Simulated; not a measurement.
**RaSe (zincblende): from the first guess to the electronic structure**

Task: find the zero-pressure cell of RaSe (zincblende) and describe its electrons. This structure was made by substitution into a known type, so it needn't be the compound's stable form.

Computed with an electronic-structure code (DFT PBE with spin–orbit coupling, plane waves, PAW (the target; the first runs use scalar-relativistic PBE), unless a step's input says otherwise).

## (1) The system as given

Symmetry: F-43m, No. 216, cubic system. The conventional cell has a = 7.756 Å, b = 7.756 Å, c = 7.756 Å, α = 90.00°, β = 90.00°, γ = 90.00°. Ra (site symmetry -43m) has 4 Se at 3.36 Å as nearest neighbours. Se (site symmetry -43m) has 4 Ra at 3.36 Å as nearest neighbours.

As a file:

```
Ra Se
1.0
     0.00000    3.87779    3.87779
     3.87779    0.00000    3.87779
     3.87779    3.87779    0.00000
Ra Se
1 1
Direct
  0.00000 0.00000 0.00000
  0.25000 0.25000 0.25000
```

## (2) The first run (PBE, 4×4×4 mesh)

The input, input.yaml:

```yaml
crystal:
  lattice:
    - [0.0, 3.8777888768, 3.8777888768]
    - [3.8777888768, 0.0, 3.8777888768]
    - [3.8777888768, 3.8777888768, 0.0]
  atoms:
    - { symbol: Ra, position: [0.0, 0.0, 0.0] }
    - { symbol: Se, position: [0.25, 0.25, 0.25] }
basis:
  ecutwfc: 600
  ecutrho_ratio: 5
kpoints:
  mp_grid: { grid: [4, 4, 4] }
hamiltonian:
  xc: pbe
scf:
  occupations: { method: gaussian, width: 0.05 }
output:
  forces: true
  stress: true
  eigenvalues: true
```

Log (excerpt; [...] marks lines left out):

```text
Warning: RAYON_NUM_THREADS=4 ignored (pool sized by the plan → 4); use --threads N
[...]
Pseudopotentials: kind: paw
Pseudopotential: Ra, paw, valence charge 20, recommended cutoff 540 eV (normal), Ra.paw
Pseudopotential: Se, paw, valence charge 16, recommended cutoff 420 eV (normal), Se.paw
Functional definition: PBE
[...]
Crystal: 2 atoms, lattice volume = 116.623 Å³
Basis set: ecut = 600 eV, 3839 PW (Γ), exchange–correlation on 100×100×100 points (8 copies of the dense FFT grid, shifted against one another)
Bands: 22, of which v1, the nominal top of the filled ones, is band 18 counted from 1 (17 counted from 0)
Symmetry: 24 space group operations
Space group: F-43m (ITA 216), of the structure as read, at distance tolerance 4.9e-5 Å
k-points: 8 of 64 (time reversal used)
[...]
SCF iter   1: F=—  HF=-20833.085630 eV  |F-HF|=—  |Δ(HF+E_count)|=         —  Δρ=5.23e-2  dr2=6.54e0  ethr=3.10e-3  ⟨swp⟩=9.2  Hψ=1083  notcnv=0
[...]
SCF iter   8: F=-20830.608547 eV  HF=-20830.608547 eV  |F-HF|=2.87e-10  |Δ(HF+E_count)|=   2.62e-7  Δρ=1.86e-6  dr2=4.45e-9  ethr=2.78e-10  ⟨swp⟩=9.2  Hψ=1086  notcnv=0
[...]
SCF converged after 8 iterations
Free energy (F): -20830.608547 eV
[...]
E sigma→0 (E₀):  -20830.608547 eV
Fermi energy:    4.550779 eV
[...]
--- Forces (eV/Å), atoms counted from 1 ---
  atom   1  Ra     0.00000000    -0.00000000     0.00000000
  atom   2  Se    -0.00000000     0.00000000     0.00000000
[...]
--- Stress (GPa, compression-positive) ---
       -1.610130      -0.000000      -0.000000
       -0.000000      -1.610130       0.000000
       -0.000000       0.000000      -1.610130
  P = ⅓ Tr σ = -1.6101 GPa (-16.101 kbar)
--- Band table (eV; the first three rows and the last of 8) ---
  k-point 0: bands = ["-59.1457", "-59.1457", "-59.1413", "-59.1413", "-59.1413", "-41.4557", "-41.4557", "-41.4557", "-41.4542", "-41.4542", "-25.0943", "-6.8019", "-6.8019", "-6.8019", "-6.6331", "3.1220", "3.1220", "3.1220", "5.4935", "8.4617", "8.4617", "9.8089"]
[...]
```

It took 15 s on 4 threads of an x86-64 CPU, shared host; peak memory 0.61 GiB.

In short: volume 58.311 Å³/atom, pressure -1.61 GPa, gap on the mesh 1.89 eV.

## (3) Next volume: 57.685 Å³/atom (PBE, 4×4×4 mesh)

input.yaml, as its differences from that of step 2:

```diff
@@ -2,5 +2,5 @@
   lattice:
-    - [0.0, 3.8777888768, 3.8777888768]
-    - [3.8777888768, 0.0, 3.8777888768]
-    - [3.8777888768, 3.8777888768, 0.0]
+    - [0.0, 3.8638639481, 3.8638639481]
+    - [3.8638639481, 0.0, 3.8638639481]
+    - [3.8638639481, 3.8638639481, 0.0]
   atoms:
```

Log (excerpt; [...] marks lines left out):

```text
Warning: RAYON_NUM_THREADS=4 ignored (pool sized by the plan → 4); use --threads N
[...]
[... 4 set-up lines as earlier in the session ...]
[...]
Crystal: 2 atoms, lattice volume = 115.371 Å³
Basis set: ecut = 600 eV, 3839 PW (Γ), exchange–correlation on 100×100×100 points (8 copies of the dense FFT grid, shifted against one another)
Bands: 22, of which v1, the nominal top of the filled ones, is band 18 counted from 1 (17 counted from 0)
[... 2 set-up lines as earlier in the session ...]
k-points: 8 of 64 (time reversal used)
[...]
SCF iter   1: F=—  HF=-20833.092678 eV  |F-HF|=—  |Δ(HF+E_count)|=         —  Δρ=5.25e-2  dr2=6.49e0  ethr=3.10e-3  ⟨swp⟩=9.4  Hψ=1093  notcnv=0
[...]
SCF iter   8: F=-20830.620500 eV  HF=-20830.620500 eV  |F-HF|=4.69e-9  |Δ(HF+E_count)|=   2.52e-7  Δρ=1.84e-6  dr2=2.85e-9  ethr=2.78e-10  ⟨swp⟩=9.1  Hψ=1092  notcnv=0
[...]
SCF converged after 8 iterations
Free energy (F): -20830.620500 eV
[...]
E sigma→0 (E₀):  -20830.620500 eV
Fermi energy:    4.638299 eV
[...]
--- Forces (eV/Å), atoms counted from 1 ---
  atom   1  Ra     0.00000000    -0.00000000     0.00000000
  atom   2  Se    -0.00000000     0.00000000     0.00000000
[...]
--- Stress (GPa, compression-positive) ---
       -1.447540      -0.000000      -0.000000
       -0.000000      -1.447540       0.000000
       -0.000000       0.000000      -1.447540
  P = ⅓ Tr σ = -1.4475 GPa (-14.475 kbar)
--- Band table (eV; the first three rows and the last of 8) ---
  k-point 0: bands = ["-59.0271", "-59.0271", "-59.0227", "-59.0227", "-59.0227", "-41.3752", "-41.3752", "-41.3752", "-41.3737", "-41.3737", "-24.9793", "-6.6914", "-6.6914", "-6.6914", "-6.5657", "3.1888", "3.1888", "3.1888", "5.5870", "8.5602", "8.5602", "9.9184"]
[...]
```

Run time: 15 s. Hardware: 4 threads of an x86-64 CPU, shared host; peak memory 0.62 GiB.

Read off: volume 57.685 Å³/atom, pressure -1.45 GPa, gap on the mesh 1.90 eV.

## (4) Next volume: 54.801 Å³/atom (PBE, 4×4×4 mesh)

input.yaml, as its differences from that of step 3:

```diff
@@ -2,5 +2,5 @@
   lattice:
-    - [0.0, 3.8638639481, 3.8638639481]
-    - [3.8638639481, 0.0, 3.8638639481]
-    - [3.8638639481, 3.8638639481, 0.0]
+    - [0.0, 3.7983620746, 3.7983620746]
+    - [3.7983620746, 0.0, 3.7983620746]
+    - [3.7983620746, 3.7983620746, 0.0]
   atoms:
```

Log:

```text
Warning: RAYON_NUM_THREADS=4 ignored (pool sized by the plan → 4); use --threads N
Engine: dft, x86_64-unknown-linux-gnu
[... 4 set-up lines as earlier in the session ...]
  parameter kappa = 0.804
  parameter beta = 0.06672455060314922
  exchange = pbe_x(kappa = kappa, mu = beta*pi^2/3)
  correlation = pbe_c(beta = beta)
Crystal: 2 atoms, lattice volume = 109.602 Å³
Basis set: ecut = 600 eV, 3695 PW (Γ), exchange–correlation on 96×96×96 points (8 copies of the dense FFT grid, shifted against one another)
Bands: 22, of which v1, the nominal top of the filled ones, is band 18 counted from 1 (17 counted from 0)
[... 1 set-up line as earlier in the session ...]
Space group: F-43m (ITA 216), of the structure as read, at distance tolerance 4.8e-5 Å
k-points: 8 of 64 (time reversal used)
Non-local potential: Ra, projectors of the file, l = 0: 3, l = 1: 3, l = 2: 3, l = 3: 3
Non-local potential: Se, projectors of the file, l = 0: 2, l = 1: 2, l = 2: 3, l = 3: 1
PAW form: soft (Blöchl's): semilocal exchange-correlation on the pseudo side does not see the compensation charge
PAW one-centre angular grid: Ra, 590 points (default); XC on 64 Gauss nodes
PAW one-centre angular grid: Se, 590 points (default); XC on 64 Gauss nodes
Initial density: superposition of atomic densities (chi_scale 0.1, normalization cell, long waves kept (reshape's long-wave potential 0.00 eV rms))
Initial wavefunctions: pseudopotential atomic-orbital guess
Functional: x = pbe(κ = 0.804, μ = 0.2195149727645171), c = pbe(β = 0.06672455060314922)
SCF iter   1: F=—  HF=-20833.104485 eV  |F-HF|=—  |Δ(HF+E_count)|=         —  Δρ=5.34e-2  dr2=6.28e0  ethr=3.10e-3  ⟨swp⟩=10.0  Hψ=1097  notcnv=0
preconditioner: auto → none  [insulator: Δε(μ)=0.916 eV  Ē_g=10.689 eV  σ=0.050 eV  W_gap=1.00  n_scr=14 (ndim 8)  ℏωp=13.3 eV  f_vac=0.115  D(μ)=0.00/eV (n_scr^D=0)  ε∞_Penn≈2.5]
SCF iter   2: F=—  HF=-20831.001145 eV  |F-HF|=—  |Δ(HF+E_count)|=    2.10e0  Δρ=2.45e-2  dr2=1.05e0  ethr=3.10e-3  ⟨swp⟩=5.0  Hψ=543  notcnv=0
SCF iter   3: F=—  HF=-20830.679340 eV  |F-HF|=—  |Δ(HF+E_count)|=   3.22e-1  Δρ=1.03e-2  dr2=1.04e-1  ethr=2.91e-3  ⟨swp⟩=3.0  Hψ=267  notcnv=0
SCF iter   4: F=—  HF=-20830.656511 eV  |F-HF|=—  |Δ(HF+E_count)|=   2.28e-2  Δρ=1.95e-3  dr2=4.49e-3  ethr=2.89e-4  ⟨swp⟩=2.0  Hψ=305  notcnv=0
SCF iter   5: F=—  HF=-20830.657054 eV  |F-HF|=—  |Δ(HF+E_count)|=   5.43e-4  Δρ=3.88e-4  dr2=1.19e-4  ethr=1.25e-5  ⟨swp⟩=2.0  Hψ=312  notcnv=0
SCF iter   6: F=—  HF=-20830.657258 eV  |F-HF|=—  |Δ(HF+E_count)|=   2.04e-4  Δρ=1.06e-4  dr2=9.20e-6  ethr=3.31e-7  ⟨swp⟩=2.8  Hψ=273  notcnv=0
SCF iter   7: F=—  HF=-20830.657327 eV  |F-HF|=—  |Δ(HF+E_count)|=   6.91e-5  Δρ=8.94e-6  dr2=1.33e-7  ethr=2.56e-8  ⟨swp⟩=2.0  Hψ=232  notcnv=0
SCF iter   8: F=-20830.657327 eV  HF=-20830.657327 eV  |F-HF|=4.70e-9  |Δ(HF+E_count)|=   3.02e-7  Δρ=1.56e-6  dr2=3.59e-9  ethr=2.78e-10  ⟨swp⟩=9.4  Hψ=1081  notcnv=0
SCF 1 converged in 8 iterations: F = -20830.657327 eV  dr2 = 3.59e-9
SCF converged after 8 iterations
Free energy (F): -20830.657327 eV
Harris-Foulkes:  -20830.657327 eV  (|F-HF|=4.70e-9)
Internal energy: -20830.657327 eV  (E = F + TS)
E sigma→0 (E₀):  -20830.657327 eV
Fermi energy:    5.069021 eV
--- Per-component energies (eV) ---
  E_band       = -1070.805281
  E_kinetic    = 443.498553
  E_local      = -6660.110376  (includes V_loc(G=0)·N_el)
  E_nonlocal   = -111.048807
  E_hartree    = 2876.447612
  E_xc         = -703.037046
  E_vxc        = -293.441206  (∫ρ·V_xc dr)
  E_paw        = -13339.453674  (= ΣΔE_a)
  E_vpaw       = -202.599192  (= ΣTr[D̂ρ^β])
  E_aug_tail   = 0.000193  (compensation charges beyond the density's cutoff)
  E_ewald      = -3336.953782
  E_smearing   = -0.000000  (= −TS)
  E_closure    = -0.000000  (closes the sum)
  Σ components = -20830.657327   (vs F -20830.657327, Δ=0.00e0)
--- Forces (eV/Å), atoms counted from 1 ---
  atom   1  Ra     0.00000000    -0.00000000     0.00000000
  atom   2  Se    -0.00000000     0.00000000     0.00000000
  max |Σ_I F_I| component: 1.76e-16 eV/Å
--- Stress (GPa, compression-positive) ---
       -0.556616       0.000000      -0.000000
       -0.000000      -0.556616       0.000000
       -0.000000       0.000000      -0.556616
  P = ⅓ Tr σ = -0.5566 GPa (-5.566 kbar)
--- Band table (eV; the first three rows and the last of 8) ---
  k-point 0: bands = ["-58.4518", "-58.4518", "-58.4474", "-58.4474", "-58.4474", "-40.9798", "-40.9798", "-40.9798", "-40.9780", "-40.9780", "-24.4225", "-6.2348", "-6.1569", "-6.1569", "-6.1569", "3.5170", "3.5170", "3.5170", "6.0447", "9.0392", "9.0392", "10.4468"]
  k-point 1: bands = ["-58.4518", "-58.4518", "-58.4474", "-58.4474", "-58.4474", "-40.9798", "-40.9798", "-40.9798", "-40.9780", "-40.9780", "-24.4205", "-6.8215", "-6.1735", "-6.1735", "-5.5484", "3.3454", "3.6325", "3.6325", "7.1639", "8.7654", "8.7654", "9.9191"]
  k-point 2: bands = ["-58.4518", "-58.4518", "-58.4474", "-58.4474", "-58.4474", "-40.9798", "-40.9798", "-40.9798", "-40.9780", "-40.9780", "-24.4184", "-7.0693", "-6.1899", "-6.1899", "-5.2853", "3.4023", "3.7393", "3.7393", "8.1565", "8.5695", "9.0954", "9.0954"]
  k-point 7: bands = ["-58.4518", "-58.4518", "-58.4474", "-58.4474", "-58.4474", "-40.9798", "-40.9798", "-40.9798", "-40.9780", "-40.9780", "-24.4171", "-7.1544", "-6.2737", "-6.2391", "-5.0679", "3.3254", "3.6743", "4.0911", "7.3825", "8.2570", "9.7521", "10.0389"]
```

It took 11 s on 4 threads of an x86-64 CPU, shared host; peak memory 0.59 GiB.

Read off: volume 54.801 Å³/atom, pressure -0.56 GPa, mesh gap 1.95 eV.

## (5) Next volume: 53.346 Å³/atom (PBE, 4×4×4 mesh)

input.yaml, as its differences from that of step 4:

```diff
@@ -2,5 +2,5 @@
   lattice:
-    - [0.0, 3.7983620746, 3.7983620746]
-    - [3.7983620746, 0.0, 3.7983620746]
-    - [3.7983620746, 3.7983620746, 0.0]
+    - [0.0, 3.7644326347, 3.7644326347]
+    - [3.7644326347, 0.0, 3.7644326347]
+    - [3.7644326347, 3.7644326347, 0.0]
   atoms:
```

Log (excerpt; [...] marks lines left out):

```text
Warning: RAYON_NUM_THREADS=4 ignored (pool sized by the plan → 4); use --threads N
[...]
[... 4 set-up lines as earlier in the session ...]
[...]
Crystal: 2 atoms, lattice volume = 106.691 Å³
Basis set: ecut = 600 eV, 3527 PW (Γ), exchange–correlation on 96×96×96 points (8 copies of the dense FFT grid, shifted against one another)
Bands: 22, of which v1, the nominal top of the filled ones, is band 18 counted from 1 (17 counted from 0)
[... 1 set-up line as earlier in the session ...]
Space group: F-43m (ITA 216), of the structure as read, at distance tolerance 4.7e-5 Å
k-points: 8 of 64 (time reversal used)
[...]
SCF iter   1: F=—  HF=-20833.095192 eV  |F-HF|=—  |Δ(HF+E_count)|=         —  Δρ=5.39e-2  dr2=6.17e0  ethr=3.10e-3  ⟨swp⟩=9.0  Hψ=1057  notcnv=0
[...]
SCF iter   8: F=-20830.662535 eV  HF=-20830.662535 eV  |F-HF|=9.46e-9  |Δ(HF+E_count)|=   2.74e-7  Δρ=2.13e-6  dr2=2.97e-9  ethr=2.78e-10  ⟨swp⟩=9.0  Hψ=1081  notcnv=0
[...]
SCF converged after 8 iterations
Free energy (F): -20830.662535 eV
[...]
E sigma→0 (E₀):  -20830.662535 eV
Fermi energy:    5.304938 eV
[...]
--- Forces (eV/Å), atoms counted from 1 ---
  atom   1  Ra     0.00000000    -0.00000000     0.00000000
  atom   2  Se    -0.00000000     0.00000000    -0.00000000
[...]
--- Stress (GPa, compression-positive) ---
       -0.003430       0.000000      -0.000000
        0.000000      -0.003430       0.000000
       -0.000000       0.000000      -0.003430
  P = ⅓ Tr σ = -0.0034 GPa (-0.034 kbar)
--- Band table (eV; the first three rows and the last of 8) ---
  k-point 0: bands = ["-58.1418", "-58.1418", "-58.1374", "-58.1374", "-58.1374", "-40.7645", "-40.7645", "-40.7645", "-40.7626", "-40.7626", "-24.1233", "-6.0541", "-5.8701", "-5.8701", "-5.8701", "3.6967", "3.6967", "3.6967", "6.2934", "9.2978", "9.2978", "10.7294"]
[...]
```

It took 11 s on 4 threads of an x86-64 CPU, shared host; peak memory 0.58 GiB.

Read off: volume 53.346 Å³/atom, pressure 0.00 GPa, gap on the mesh 1.98 eV.

## (6) First run at PBE+SOC

input.yaml, as its differences from that of step 5:

```diff
@@ -12,3 +12,3 @@
 kpoints:
-  mp_grid: { grid: [4, 4, 4] }
+  mp_grid: { grid: [6, 6, 6] }
 hamiltonian:
@@ -21 +21,5 @@
   eigenvalues: true
+  populations: true
+magnetization:
+  noncollinear: true
+  spin_orbit: true
```

Log (excerpt; [...] marks lines left out):

```text
Warning: RAYON_NUM_THREADS=4 ignored (pool sized by the plan → 4); use --threads N
[...]
Pseudopotentials: kind: paw_fr
[... 1 set-up line as earlier in the session ...]
Pseudopotential: Se, paw_fr, valence charge 16, recommended cutoff 420 eV (normal), Se.paw#standard-fr
[... 1 set-up line as earlier in the session ...]
[...]
non-collinear run that drives no moment, with spin-orbit: no starting moment large enough to seed its density (crystal.atoms[].spin), no starting occupations that ask for one, no magnetisation constraint and no magnetic field, so the semilocal B_xc is pinned to zero
Crystal: 2 atoms, lattice volume = 106.691 Å³
Basis set: ecut = 600 eV, 3527 PW (Γ), exchange–correlation on 96×96×96 points (8 copies of the dense FFT grid, shifted against one another)
Bands: 44, of which v1, the nominal top of the filled ones, is band 36 counted from 1 (35 counted from 0)
[...]
SCF converged after 8 iterations
Magnetization: |M| = 0.0000 μB,  M = (+0.0000, +0.0000, +0.0000) μB
Absolute magnetization: 0.0000 μB (∫|m|)
  site 0: m = (+0.0000, +0.0000, +0.0000) μB, |m| = 0.0000 μB  (R = 1.34 Å)
  site 1: m = (+0.0000, +0.0000, +0.0000) μB, |m| = 0.0000 μB  (R = 1.34 Å)
Free energy (F): -20835.532062 eV
[...]
E sigma→0 (E₀):  -20835.532062 eV
Fermi energy:    5.346706 eV
[...]
--- Forces (eV/Å), atoms counted from 1 ---
  atom   1  Ra     0.00000000    -0.00000000     0.00000000
  atom   2  Se    -0.00000000     0.00000000    -0.00000000
[...]
--- Stress (GPa, compression-positive) ---
       -0.090136      -0.000000      -0.000000
        0.000000      -0.090136       0.000000
       -0.000000       0.000000      -0.090136
  P = ⅓ Tr σ = -0.0901 GPa (-0.901 kbar)
--- Band table (eV; the first three rows and the last of 16) ---
[...]
--- Löwdin populations: 2 sites ---
  site symbol       q [e]
     0     Ra     18.3934
     1     Se     17.3522
  spilling = 0.007067 (of n_electrons = 36.000000)
```

Wall time 45 s (4 threads of an x86-64 CPU, shared host); peak memory 1.6 GiB.

This gives: volume 53.346 Å³/atom, pressure -0.09 GPa, gap on the mesh 1.87 eV.

## (7) Next volume: 53.132 Å³/atom

input.yaml, as its differences from that of step 6:

```diff
@@ -2,5 +2,5 @@
   lattice:
-    - [0.0, 3.7644326347, 3.7644326347]
-    - [3.7644326347, 0.0, 3.7644326347]
-    - [3.7644326347, 3.7644326347, 0.0]
+    - [0.0, 3.759406684, 3.759406684]
+    - [3.759406684, 0.0, 3.759406684]
+    - [3.759406684, 3.759406684, 0.0]
   atoms:
```

Log (excerpt; [...] marks lines left out):

```text
Warning: RAYON_NUM_THREADS=4 ignored (pool sized by the plan → 4); use --threads N
[...]
[... 4 set-up lines as earlier in the session ...]
[...]
non-collinear run that drives no moment, with spin-orbit: no starting moment large enough to seed its density (crystal.atoms[].spin), no starting occupations that ask for one, no magnetisation constraint and no magnetic field, so the semilocal B_xc is pinned to zero
Crystal: 2 atoms, lattice volume = 106.264 Å³
Basis set: ecut = 600 eV, 3527 PW (Γ), exchange–correlation on 96×96×96 points (8 copies of the dense FFT grid, shifted against one another)
Bands: 44, of which v1, the nominal top of the filled ones, is band 36 counted from 1 (35 counted from 0)
[...]
SCF converged after 8 iterations
Magnetization: |M| = 0.0000 μB,  M = (+0.0000, +0.0000, +0.0000) μB
Absolute magnetization: 0.0000 μB (∫|m|)
  site 0: m = (+0.0000, +0.0000, +0.0000) μB, |m| = 0.0000 μB  (R = 1.34 Å)
  site 1: m = (+0.0000, +0.0000, +0.0000) μB, |m| = 0.0000 μB  (R = 1.34 Å)
Free energy (F): -20835.532187 eV
[...]
E sigma→0 (E₀):  -20835.532187 eV
Fermi energy:    5.382789 eV
[...]
--- Forces (eV/Å), atoms counted from 1 ---
  atom   1  Ra     0.00000000    -0.00000000    -0.00000000
  atom   2  Se    -0.00000000     0.00000000    -0.00000000
[...]
--- Stress (GPa, compression-positive) ---
       -0.003521      -0.000000      -0.000000
       -0.000000      -0.003521       0.000000
       -0.000000       0.000000      -0.003521
  P = ⅓ Tr σ = -0.0035 GPa (-0.035 kbar)
--- Band table (eV; the first three rows and the last of 16) ---
[...]
--- Löwdin populations: 2 sites ---
  site symbol       q [e]
     0     Ra     18.3929
     1     Se     17.3523
  spilling = 0.007077 (of n_electrons = 36.000000)
```

It took 42 s on 4 threads of an x86-64 CPU, shared host; peak memory 1.6 GiB.

This gives: volume 53.132 Å³/atom, pressure 0.00 GPa, gap on the mesh 1.87 eV.

## (8) Pressure against volume so far

| step | level | mesh | relaxed | volume (Å³/atom) | pressure (GPa) |
| --- | --- | --- | --- | --- | --- |
| 2 | PBE | 4×4×4 | nothing | 58.311 | -1.61 |
| 3 | PBE | 4×4×4 | nothing | 57.685 | -1.45 |
| 4 | PBE | 4×4×4 | nothing | 54.801 | -0.56 |
| 5 | PBE | 4×4×4 | nothing | 53.346 | 0.00 |
| 6 | PBE+SOC | 6×6×6 | nothing | 53.346 | -0.09 |
| 7 | PBE+SOC | 6×6×6 | nothing | 53.132 | 0.00 |

The cell before and after:

| cell as typed | before | after | change |
| --- | --- | --- | --- |
| a (Å) | 5.484 | 5.317 | -3.1 % |
| b (Å) | 5.484 | 5.317 | -3.1 % |
| c (Å) | 5.484 | 5.317 | -3.1 % |
| volume (Å³/atom) | 58.311 | 53.132 | -8.9 % |
| shortest distance (Å) | 3.358 | 3.256 | -3.1 % |
| space group | F-43m | F-43m | same |

(Part 1 of 2 ends here.)
